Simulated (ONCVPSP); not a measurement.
# An ONCV potential for oxygen, from input to tests

Do these settings give a usable potential? It is generated, then checked for transferability, scattering, ghosts and hardness.

Program: ONCVPSP 4.0.1. Reference atom: PBE, scalar-relativistic, spherical and spin-unpolarised. All values are calculated.

### 1 The atom and the settings

The settings as typed:

* element: oxygen (O, Z = 8)
* type: optimised norm-conserving Vanderbilt (ONCV)
* frozen core: [He]
* valence charge: 6
* reference configuration: 2s2 2p2 (charge +2)
* partial waves: 2s: rc 0.80 bohr, ncon 4, nbas 8, qcut 10 1/bohr, local; 2p: rc 0.90 bohr, ncon 4, nbas 7, qcut 10.3 1/bohr, 1 projector; d scattering state at 0.41 Ha: rc 0.80 bohr, ncon 3, nbas 7, qcut 13.4 1/bohr, 2 projectors, debl 2.2 Ha
* local potential: the s channel
* core correction: not asked for

The outer shells as boxes (Hund's rule for the drawing; the calculation is spin-unpolarised):

```
[He] core
2s [↑↓]
2p [↑ ][↑ ][  ]
```

An earlier all-electron run gives the scale for the radii.

All-electron outer shells of the reference configuration (PBE, scalar-relativistic, ld1.x):

```tsv
shell	level (eV)	outermost node (bohr)	outermost maximum (bohr)
1s	-557.75	–	0.13
2s	-58.35	0.27	0.84
2p	-43.24	–	0.75
```

### 2 Generation

Contents of O.dat:

```
# ATOM AND REFERENCE CONFIGURATION
# atsym  z   nc   nv     iexc    psfile
  O 8.00    1    2        4      upf
#
#   n    l    f
    1    0    2.00
    2    0    2.00
    2    1    2.00
#
# PSEUDOPOTENTIAL AND OPTIMIZATION
# lmax
    2
#
#   l,   rc,      ep,       ncon, nbas, qcut
    0    0.80    0.00    4    8   10.00
    1    0.90    0.00    4    7   10.30
    2    0.80    0.41    3    7   13.40
#
# LOCAL POTENTIAL
# lloc, lpopt,  rc(5),   dvloc0
    0    5    0.80    0.00
#
# VANDERBILT-KLEINMAN-BYLANDER PROJECTORs
# l, nproj, debl
    0    0    2.50
    1    1    1.90
    2    2    2.20
#
# MODEL CORE CHARGE
# icmod, fcfact, rcfact
    0    0.00    0.00
#
# LOG DERIVATIVE ANALYSIS
# epsh1, epsh2, depsh
   -4.00    5.00    0.02
#
# OUTPUT GRID
# rlmax, drl
    6.00    0.01
#
# TEST CONFIGURATIONS
# ncnf
    4
# nvcnf
#   n    l    f
    2
    2    0    2.00
    2    1    4.00
#
    2
    2    0    2.00
    2    1    3.00
#
    2
    2    0    2.00
    2    1    1.00
#
    2
    2    0    1.00
    2    1    4.00
#
```

Run with:

```bash
$ oncvpsp.x < O.dat > O.out
```

What the program wrote to O.out (without the consistency checks and plot data):

```text
ONCVPSP  (Optimized Norm-Conservinng Vanderbilt PSeudopotential)
scalar-relativistic version 4.0.1

#   n    l    f        energy (Ha)
    1    0    2.00    -2.0496786E+01
    2    0    2.00    -2.1441858E+00
    2    1    2.00    -1.5891109E+00

Reference configufation results
  iterations    22
  all-electron total energy (Ha)   -7.31637494D+01

Begin loop to  construct optimized pseudo wave functions
and semi-local pseudopoentials for all angular momenta

Calculating optimized projector #   1

 for l=   0

    Fraction of norm inside rc  0.331159
    Optimizing pswf for qcut=  10.01 a_B^-1,  ecut=  50.07 Ha
    Residual kinetic energy error=  2.43D-04 Ha

    Energy error per electron        Cutoff
         Ha          eV             Ha
         0.01000     0.27211       30.83
         0.00100     0.02721       42.83
         0.00010     0.00272       75.85
         0.00001     0.00027      240.45

Calculating optimized projector #   1

 for l=   1

    Fraction of norm inside rc  0.487705
    Optimizing pswf for qcut=  10.28 a_B^-1,  ecut=  52.85 Ha
    Residual kinetic energy error=  1.61D-03 Ha

    Energy error per electron        Cutoff
         Ha          eV             Ha
         0.01000     0.27211       41.55
         0.00100     0.02721       58.30
         0.00010     0.00272      166.68
         0.00001     0.00027      197.58

   Wellstate for l =  2  n =  4
     eigenvalue =   0.4100
     asymptotic potential =   0.9100
     half-point radius =  4.5161

   Wellstate for l =  2  n =  4
     eigenvalue =   2.6100
     asymptotic potential =   3.1100
     half-point radius =  1.9867

Calculating optimized projector #   1

 for l=   2

    Fraction of norm inside rc  0.007618
    Optimizing pswf for qcut=  13.39 a_B^-1,  ecut=  89.70 Ha
    Residual kinetic energy error=  1.74D-07 Ha

    Energy error per electron        Cutoff
         Ha          eV             Ha
         0.01000     0.27211        9.66
         0.00100     0.02721       22.13
         0.00010     0.00272       41.11
         0.00001     0.00027       61.33

Calculating optimized projector #   2

 for l=   2

    Fraction of norm inside rc  0.030352
    Optimizing pswf for qcut=  13.39 a_B^-1,  ecut=  89.70 Ha
    Residual kinetic energy error=  1.32D-06 Ha

    Energy error per electron        Cutoff
         Ha          eV             Ha
         0.01000     0.27211       19.63
         0.00100     0.02721       38.40
         0.00010     0.00272       58.78
         0.00001     0.00027       76.56

Construct Vanderbilt / Kleinmman-Bylander projectors

B matrix Hermiticity error, ll=   2
   1   2   -1.0982E-05

  Orthonormal projector coefficients -1.3345E+01 -2.5516E+00

Pseudoatom total energy  -13.952394

Diagnostic tests using Vanderbilt-Kleinman-Bylander pseudopotentials
  1 or more projectors used as specified by nproj input data

   l    rcore       rmatch      e in        delta e   norm test  slope test

   0   0.8037126   0.8281151  -2.1441858  -0.0000288   1.0000005   0.9985130

   1   0.9004558   0.9277956  -1.5891109  -0.0000148   1.0000006   1.0000428

   2   0.8037126   0.8281151   0.4100000   0.0000388   1.0001326   1.0001326
   2   0.8037126   0.8281151   2.6100000   0.0001271   1.0001785   1.0001785

 Testing for bound ghosts
   n   l    E NL Schr. Eq   E Basis Diag.   E Cutoff

   2   1       -1.589126       -1.563264    189.17

   3   2       -0.290335        0.799574    394.39

 Testing for highly-localized positive-energy ghosts
       l    <radius>/rc     E Basis Diag.   E Cutoff

Test configuration 0

   n   l     f        eae           eps        diff
   1   0  2.0000  -20.49678569
   2   0  2.0000   -2.14418580   -2.14421459   -2.88D-05
   2   1  2.0000   -1.58911092   -1.58912573   -1.48D-05

    Total energies and differences
      AE_ref= -7.31637494D+01  AE_tst= -7.31637494D+01  dif=  0.00D+00
      PS_ref= -1.39523945D+01  PS_tst= -1.39523945D+01  dif=  2.49D-14
      PSP excitation error= -2.49D-14

Test configuration 1

   n   l     f        eae           eps        diff
   1   0  2.0000  -18.91476935
   2   0  2.0000   -0.88057190   -0.87965586    9.16D-04
   2   1  4.0000   -0.33186936   -0.33203170   -1.62D-04

    Total energies and differences
      AE_ref= -7.31637494D+01  AE_tst= -7.50018258D+01  dif= -1.84D+00
      PS_ref= -1.39523945D+01  PS_tst= -1.57915610D+01  dif= -1.84D+00
      PSP excitation error=  1.09D-03

Test configuration 2

   n   l     f        eae           eps        diff
   1   0  2.0000  -19.60819054
   2   0  2.0000   -1.45761465   -1.45734790    2.67D-04
   2   1  3.0000   -0.89851879   -0.89921950   -7.01D-04

    Total energies and differences
      AE_ref= -7.31637494D+01  AE_tst= -7.43980121D+01  dif= -1.23D+00
      PS_ref= -1.39523945D+01  PS_tst= -1.51872662D+01  dif= -1.23D+00
      PSP excitation error=  6.09D-04

Test configuration 3

   n   l     f        eae           eps        diff
   1   0  2.0000  -21.56493167
   2   0  2.0000   -2.92121457   -2.91922371    1.99D-03
   2   1  1.0000   -2.38713604   -2.38143927    5.70D-03

    Total energies and differences
      AE_ref= -7.31637494D+01  AE_tst= -7.11841145D+01  dif=  1.98D+00
      PS_ref= -1.39523945D+01  PS_tst= -1.19748495D+01  dif=  1.98D+00
      PSP excitation error=  2.09D-03

Test configuration 4

   n   l     f        eae           eps        diff
   1   0  2.0000  -19.61220693
   2   0  1.0000   -1.46270236   -1.46174305    9.59D-04
   2   1  4.0000   -0.90252812   -0.90343283   -9.05D-04

    Total energies and differences
      AE_ref= -7.31637494D+01  AE_tst= -7.38383737D+01  dif= -6.75D-01
      PS_ref= -1.39523945D+01  PS_tst= -1.46290393D+01  dif= -6.77D-01
      PSP excitation error=  2.02D-03
```

Run time: 1.7 s. Hardware: 1 thread, shared host.

Partial waves on a coarse radial grid (AE all-electron, PS pseudo):

```tsv
r (bohr)	2p AE	2p PS
0.045	0.0315	0.0155
0.090	0.1053	0.0600
0.135	0.2009	0.1298
0.180	0.3047	0.2194
0.225	0.4083	0.3222
0.270	0.5064	0.4316
0.315	0.5961	0.5416
0.360	0.6757	0.6464
0.405	0.7446	0.7407
0.450	0.8031	0.8204
0.495	0.8516	0.8826
0.540	0.8903	0.9263
0.585	0.9200	0.9535
0.630	0.9410	0.9670
0.675	0.9543	0.9710
0.720	0.9606	0.9691
0.765	0.9606	0.9639
0.810	0.9553	0.9560
0.855	0.9453	0.9454
0.900	0.9313	0.9313
0.945	0.9139	0.9139
0.990	0.8937	0.8937
1.035	0.8712	0.8712
1.080	0.8469	0.8469
1.125	0.8211	0.8211
1.170	0.7943	0.7943
```

### 3 The configuration tests of the same run

The tests as a table, with energies relative to 2s2 2p2.

```tsv
valence configuration	charge	ΔE all-electron (eV)	error AE − PS (meV)
2s2 2p4	0	-50.017	+30
2s2 2p3	+1	-33.586	+17
2s2 2p1	+3	53.869	+57
2s1 2p4	+1	-18.357	+55
```

### 4 Does it scatter like the atom?

Taken from the files of the generation run. The phase is arctan(r·R′/R) of the radial function R, unwrapped, with energies in Ha. A pole is an energy at which the radial function vanishes at the test radius. The pseudo phase is shifted by a multiple of π to meet the all-electron one at the reference energy. Levels narrower than the energy grid can be missing from the poles. The last column is the largest difference on the grid between −0.5 and +0.5 Ha.

| channel | radius (bohr) | reference (Ha) | poles AE | poles PS | window around the reference with phases within 0.05 rad (Ha) | largest difference near zero (rad) |
| --- | --- | --- | --- | --- | --- | --- |
| s | 0.81 | -2.14 | none | none | the whole range | 0.003 |
| p | 0.91 | -1.59 | 2.22 | 2.37 | the whole range | 0.004 |
| d | 0.81 | 0.41 | none | none | the whole range | 0.000 |

Phases (rad) along the scan:

```tsv
E (Ha)	p AE	p PS	d AE	d PS
-3.98	0.350	0.357	1.040	1.040
-3.50	0.104	0.110	1.012	1.012
-3.02	-0.187	-0.183	0.981	0.981
-2.54	-0.482	-0.480	0.945	0.945
-2.06	-0.739	-0.739	0.904	0.904
-1.58	-0.941	-0.941	0.857	0.857
-1.10	-1.095	-1.095	0.803	0.803
-0.62	-1.212	-1.210	0.740	0.740
-0.14	-1.303	-1.300	0.665	0.665
0.34	-1.376	-1.372	0.578	0.578
0.82	-1.436	-1.431	0.475	0.475
1.30	-1.488	-1.480	0.355	0.355
1.78	-1.533	-1.524	0.218	0.218
2.26	-1.574	-1.562	0.066	0.066
2.74	-1.613	-1.598	-0.096	-0.096
3.22	-1.650	-1.631	-0.261	-0.261
3.70	-1.687	-1.663	-0.420	-0.420
4.18	-1.725	-1.695	-0.566	-0.566
4.66	-1.765	-1.727	-0.696	-0.696
```

### 5 Convergence and ghost test

Read off the output, the cutoffs (Ha) at which the residual kinetic energy of the hardest occupied pseudo-wave falls to 1 and 0.1 mHa per electron: 58 Ha and 167 Ha.

The program's own ghost test: no bound ghost flagged; no localised positive-energy state flagged.

Cutoff (Ha) at which the first wave of each channel reaches a given error (Ha per electron):

```tsv
error	s	p	d
1.0e-02	30.8	41.6	9.7
3.2e-03	37.4	48.5	15.0
1.0e-03	42.8	58.3	22.1
3.2e-04	48.8	138.4	31.3
1.0e-04	75.8	166.7	41.1
3.2e-05	151.8	183.0	51.3
1.0e-05	240.4	197.6	61.3
```

### 6 Outcome

| quantity | value |
| --- | --- |
| cutoffs for 1 and 0.1 mHa per electron, occupied waves | 58 Ha and 167 Ha |
| bound ghosts | none found |
| GHOST(+) flags | none at low energy |
| largest test error (AE − PS) | +57 meV, for 2s2 2p1 |
| largest phase difference near zero energy, channels read | 0.004 rad |

What this shows: The worst unpolarised test, 2s2 2p1, is off by 57 meV on 53.9 eV; by total energies transferability rates as fair. By its cutoff, 58 Ha for the looser tolerance, it is hard. The tighter tolerance needs 167 Ha, and converged work needs a cutoff nearer that. At the looser tolerance the 2p wave is the slowest; 2s needs 43 Ha. No bound ghost shows below the valence levels. Near zero energy the phases of the channels with partial waves agree within 0.004 rad.
